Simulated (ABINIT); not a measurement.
A calculation with ABINIT 10.8.3 (patched build) of HfGe (native input, structure typed inline):

Contents of run.abi:

```
# Pseudopotentials
pp_dirpath "./"
pseudos "Hf.GGA_PBE-JTH.xml, Ge.GGA_PBE-JTH.xml"

# Structure
acell 6.0842869528 6.0842869528 7.7638031558
rprim
     1.0000000000     0.0000000000     0.0000000000
     0.0000000000     1.0000000000     0.0000000000
     0.0000000000     0.0000000000     1.0000000000
ntypat 2
znucl 72 32
natom 2
typat 1 2
xred
     0.5000000000     0.5000000000     0.0000000000
     0.0000000000     0.0000000000     0.0000000000

# Plane-wave basis
ecut 598.650497 eV
pawecutdg 44.0
pawxcdev 0
pawovlp 30

# k points
kptopt 1
ngkpt 8 8 7
nshiftk 1
shiftk 0.0 0.0 0.0

# Exchange and correlation
ixc 11

# Bands and occupations
nband 17
occopt 3
tsmear 0.05 eV

# SCF cycle
nstep 100
tolvrs 1.0e-9

# Output
iomode 3
prtwf 0
prteig 0
prtebands 0
enunit 1
prtden 1
prtvha 1
prtvclmb 1
prtpot 1
```

Potentials or basis: JTH PAW PBE v2.0.

Run with:

```bash
$ abinit run.abi > log 2>&1
```

The cell was built by a generator and needn't be a form met in nature.

Task: Write the same calculation in another form: ASE script, structure typed inline.

Result: As run:

File run.py:

```python
import json, os
import numpy as np
from ase.units import GPa
from ase.calculators.abinit import Abinit, AbinitProfile
from ase import Atoms

atoms = Atoms(['Hf', 'Ge'],
              cell=[[3.219666, 0.0, 0.0], [0.0, 3.219666, 0.0], [0.0, 0.0, 4.1084277]],
              scaled_positions=[[0.5, 0.5, 0.0], [0.0, 0.0, 0.0]],
              pbc=True)

profile = AbinitProfile(command='abinit', pp_paths=[os.path.abspath('pseudos')])
params = dict(
    pps='pawxml', xc='PBE',
    ecut=598.6505,
    pawecutdg=1197.301,
    pawxcdev=0,
    pawovlp=30,
    kptopt=1,
    ngkpt=[8, 8, 7],
    nshiftk=1,
    shiftk=[0.0, 0.0, 0.0],
    ixc=11,
    nband=17,
    occopt=3,
    tsmear=0.05,
    nstep=100,
    tolvrs=1e-09,
    prtwf=0,
    prtden=0,
)

atoms.calc = Abinit(profile=profile, directory='run', **params)
energy = atoms.get_potential_energy()
forces = atoms.get_forces()
stress = atoms.get_stress()
print(f'energy {energy:.6f} eV')
print('forces (eV/A)')
print(np.round(forces, 5))
print('stress (GPa, Voigt, tension positive)', np.round(stress / GPa, 4))
json.dump(dict(energy=energy, forces=forces.tolist(), stress=stress.tolist(), cell=atoms.cell.tolist(), frac=atoms.get_scaled_positions(wrap=False).tolist()), open('results.json', 'w'))
```

Potentials or basis: JTH PAW PBE v2.0.

Run with:

```sh
$ python run.py
```

Both were run:

|  | native input, structure typed inline | ASE script, structure typed inline |
| --- | --- | --- |
| Pressure | 61.0 GPa | 61.0 GPa |
| Band gap on the k mesh | none (metal or under the smearing width) | none (metal or under the smearing width) |

Keys that steer only the numerical path or the files written may differ.

Caveat: the pressure on the cell as given is tens of GPa; the atomic spheres overlap.

Time and hardware: of two timed runs behind this (PBE single point; inputs of 2 atoms), the shorter needed 44 s of wall time and the longer 45 s, on one thread of Intel Xeon Platinum 8488C (Sapphire Rapids). The hosts were shared, so the times are rough.
